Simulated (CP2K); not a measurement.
# CH2F4GeO (SMILES [F][GeH2][O]C(F)(F)F), step by step, part 3 of 3

CP2K 2026.2.

## (5) Energy and gradient at PM6 (run 4)

Contents of molecule.xyz:

```xyz
9

F      5.031063     4.787133     6.094089
Ge     6.657393     5.446838     6.270872
O      6.199582     7.275281     6.151603
C      7.097928     8.454081     6.218552
F      7.767241     8.479174     7.366664
F      7.992210     8.425129     5.235761
F      6.423588     9.586692     6.119015
H      7.416984     5.078427     5.030514
H      7.092449     5.168351     7.679522
```

Contents of calc.inp:

```
&GLOBAL
 PROJECT_NAME calc
 RUN_TYPE ENERGY_FORCE
 PRINT_LEVEL MEDIUM
&END GLOBAL
&FORCE_EVAL
 METHOD QUICKSTEP
 &DFT
  ! Quickstep
  &QS
   METHOD PM6
   EPS_DEFAULT 1.0E-10
   &SE
    &COULOMB
     CUTOFF [angstrom] 50
     RC_RANGE [angstrom] 0
    &END COULOMB
    &EXCHANGE
     CUTOFF [angstrom] 50
     RC_RANGE [angstrom] 0
    &END EXCHANGE
   &END SE
  &END QS
  ! no periodic images
  &POISSON
   PERIODIC NONE
   POISSON_SOLVER ANALYTIC
  &END POISSON
  ! self-consistent field
  &SCF
   SCF_GUESS ATOMIC
   EPS_SCF 1.0E-07
   MAX_SCF 100
   &DIAGONALIZATION
    ALGORITHM STANDARD
   &END DIAGONALIZATION
   &MIXING
    METHOD DIRECT_P_MIXING
    ALPHA 0.4
   &END MIXING
  &END SCF
  &PRINT
   &MOMENTS
    PERIODIC F
    REFERENCE COM
    MAX_MOMENT 1
   &END MOMENTS
   &MO ON
    ENERGIES T
    OCCUPATION_NUMBERS T
    NDIGITS 6
    &EACH
     QS_SCF 0
    &END EACH
    ADD_LAST NUMERIC
   &END MO
   &HIRSHFELD OFF
   &END HIRSHFELD
  &END PRINT
 &END DFT
 ! structure
 &SUBSYS
  &CELL
   ABC 13 14.8 12.6
   PERIODIC NONE
  &END CELL
  &TOPOLOGY
   COORD_FILE_NAME molecule.xyz
   COORD_FILE_FORMAT XYZ
   &CENTER_COORDINATES
   &END CENTER_COORDINATES
  &END TOPOLOGY
 &END SUBSYS
 &PRINT
  &FORCES ON
  &END FORCES
 &END PRINT
&END FORCE_EVAL
```

Launch:

```sh
$ OMP_NUM_THREADS=1 cp2k.psmp calc.inp > calc.out
```

The log of the run, cut to the lines that bear on the results:

```text
CP2K| version string:                                       CP2K version 2026.2
[...]
 GLOBAL| Method name                                                        CP2K
[...]
 GLOBAL| Run type                                                   ENERGY_FORCE
[...]
                             - Atoms:                                          9
[...]
                             - Spherical basis functions:                     30
[...]
 Number of electrons:                                                         44
[...]
  *** SCF run converged in    19 steps ***
  Core-core repulsion energy [eV]:                           4252.94985552292201
  Core Hamiltonian energy [eV]:                             -4039.31311958948208
  Two-electron integral energy [eV]:                        -5242.28244350119348
  Electronic energy [eV]:                                   -6660.45434134007883
  Total energy [eV]:                                        -2407.50448581715636
  Atomic reference energy [eV]:                              2395.79525390490153
  Heat of formation [kcal/mol]:                              -270.02132398109870
[...]
 ENERGY| Total FORCE_EVAL ( QS ) energy [hartree]            -88.474165757545379
[...]
```

It took 0.89 s on 1 thread of Intel Xeon 6975P-C (Granite Rapids), shared host; peak memory 0.19 GiB.

## (6) What came out

What follows sums up all 3 parts.

| quantity | value |
| --- | --- |
| run 1, PM6: total energy at the end | -88.49680 Eh |
| run 1, PM6: dipole moment | 5.00 D |
| run 1, PM6: heat of formation | -284.2 kcal/mol |
| triplet, run 2: total energy | -88.34533 Eh |
| triplet, run 2: dipole moment | 3.44 D |
| triplet, run 2: heat of formation at this unrelaxed shape | -189.2 kcal/mol |
| triplet, run 2: largest force on an atom | 5.005 eV/Å |
| triplet, run 3: total energy at the end | -88.36445 Eh |
| triplet, run 3: dipole moment | 3.38 D |
| triplet, run 3: heat of formation | -201.2 kcal/mol |
| run 4, PM6: total energy | -88.47417 Eh |
| run 4, PM6: dipole moment | 4.63 D |
| run 4, PM6: HOMO energy | -11.50 eV |
| run 4, PM6: heat of formation at this unrelaxed shape | -270.0 kcal/mol |
| run 4, PM6: largest force on an atom | 4.759 eV/Å |
| adiabatic energy of the triplet above the singlet (no zero-point term) | 3.601 eV |

The adiabatic energy of the triplet above the singlet (no zero-point term) is 3.60 eV (83 kcal/mol). The largest force (run 4, PM6) is 4.76 eV/Å: the shape isn't a stationary point for this species at this level. The optimisation (run 1, PM6) took 22 steps. The optimisation (triplet, run 3) took 16 steps.
